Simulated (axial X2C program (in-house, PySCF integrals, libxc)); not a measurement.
# A two-component session on AsH: EOM-EE-CCSD levels

Wanted for AsH: EOM-EE-CCSD levels, at the two-component level.

Computed with an in-house X2C program for linear molecules on PySCF integrals. Level: two-component X2C with atomic mean-field terms, As dyall-acv3z, H dyall-av3z.

All values are calculated.

### Step 1. Input

File task.json:

```json
{"zs": [33, 1], "q": 0, "bas": ["dyall-acv3z", "dyall-av3z"], "r0": 1.53, "eom": "ee", "thr": -2.0, "nmax": 88}
```

Keys: zs atomic numbers; q charge; bas basis sets; r0 starting distance in Å; eom kind of EOM run; thr threshold in hartree for freezing inner shells (an s shell follows its p shell); nmax most natural virtual spinors.

Run with:

```sh
$ python soeom.py task.json out
```

Nuclei are Gaussian, cores are contracted, and the Gaunt term is on.

### Step 2. EOM-EE-CCSD at 1.529 Å

Reference: the closed shell AsH; 6 electrons correlated, 88 virtual spinors; roots sought by Ω: 0: 5, 1: 4, 2: 3, 3: 1.

Output:

```text
two-component X2C + atomic mean field  HF
basis functions 145  fitting functions 792  grid points 5076
iter        total energy     max residual
   1      -2258.848693575     2.43e-01
   2      -2258.869255988     8.00e-03
   3      -2258.869667745     4.92e-03
   4      -2258.869753199     9.83e-04
   5      -2258.869762229     1.06e-04
   6      -2258.869762922     3.88e-05
   7      -2258.869762962     1.05e-05
   8      -2258.869762968     3.30e-06
   9      -2258.869762968     6.25e-07
converged
one-electron -3167.66656815  Coulomb 981.16576570  exact exchange -82.98514632  xc functional 0.00000000  nuclear repulsion 11.42109088  atomic mean-field constant -0.80490508
correlated 6  virtual 214  natural virtual 88  E(MP2) -0.115474965  MP2 remainder -0.007005508
iter   CCSD correlation   residual
   1     -0.127655732   1.42e-01
   2     -0.137193046   9.46e-02
   3     -0.141633992   7.04e-02
   4     -0.145571631   4.55e-02
   5     -0.146484698   1.71e-02
   6     -0.146764616   4.66e-03
   7     -0.146816200   1.34e-03
   8     -0.146800604   4.74e-04
   9     -0.146805060   1.89e-04
  10     -0.146805081   7.91e-05
  11     -0.146805839   3.58e-05
  12     -0.146805871   1.81e-05
  13     -0.146805952   9.84e-06
  14     -0.146806082   4.20e-06
  15     -0.146806187   1.81e-06
  16     -0.146806217   6.00e-07
  17     -0.146806220   2.11e-07
(T) -0.010742781  T1 0.0152  D1 0.0210  max T2 0.413
EOM-EE-CCSD roots
2*Omega      energy/Eh   energy/eV  one-particle weight
    0       0.08719824      2.3728      0.003
    0       0.19208289      5.2268      0.058
    0       0.19216047      5.2290      0.057
    0       0.19466301      5.2971      0.735
    0       0.19478470      5.3004      0.737
    2      -0.01186444     -0.3228      0.970
    2       0.14197183      3.8633      0.905
    2       0.19993123      5.4404      0.940
    2       0.22102163      6.0143      0.101
    4       0.02108568      0.5738      0.968
    4       0.12832935      3.4920      0.951
    4       0.25334131      6.8938      0.013
    6       0.30861724      8.3979      0.861
```

T1 in the output is the amplitude norm over the root of the electron number; divide by √2 for the Lee–Taylor value.

| Ω | excitation (eV) | hole | particle | singles weight |
| --- | --- | --- | --- | --- |
| 1 | -0.323 | 82% As pπ, 11% H pπ, 6% H dπ | 82% As pπ, 11% H pπ, 6% H dπ | 0.97 |
| 2 | 0.574 | 82% As pπ, 11% H pπ, 6% H dπ | 82% As pπ, 12% H pπ, 6% H dπ | 0.97 |
| 2 | 3.492 | 53% As pσ, 25% H sσ, 15% As sσ | 82% As pπ, 12% H pπ | 0.95 |
| 1 | 3.863 | 53% As pσ, 27% H sσ, 12% As sσ | 81% As pπ, 13% H pπ, 6% H dπ | 0.90 |
| 0⁻ | 5.297 | 82% As pπ, 11% H pπ, 6% H dπ | 28% H sσ, 23% As sσ, 17% As dσ | 0.74 |
| 0⁺ | 5.300 | 82% As pπ, 11% H pπ, 6% H dπ | 28% H sσ, 23% As sσ, 17% As dσ | 0.74 |
| 1 | 5.440 | 82% As pπ, 11% H pπ, 6% H dπ | 32% H sσ, 25% As sσ, 17% H pσ | 0.94 |
| 3 | 8.398 | 82% As pπ, 11% H pπ, 6% H dπ | 97% As dδ | 0.86 |

Wall time 11 s (1 thread of Arm Neoverse V2, shared host); peak memory 0.53 GiB.

### Step 3. Summary of results

| quantity | value |
| --- | --- |
| lowest root at 1.529 Å | Ω = 1, -0.323 eV |
| next root led by one particle | Ω = 2, about 7230 cm⁻¹ higher |
| T1 of the reference | 0.011 |

The lowest root lies 0.32 eV below the closed-shell reference. The closed-shell reference lies 0.83 eV above the lowest determinant found, so these energies count from an excited configuration. Errors of 0.1 to 0.3 eV are usual at this size, and roots led by higher excitations are left out, so the list is incomplete, and low states of that kind can be missing. T1 or the largest double amplitude of the reference is raised, which lowers the reliability.
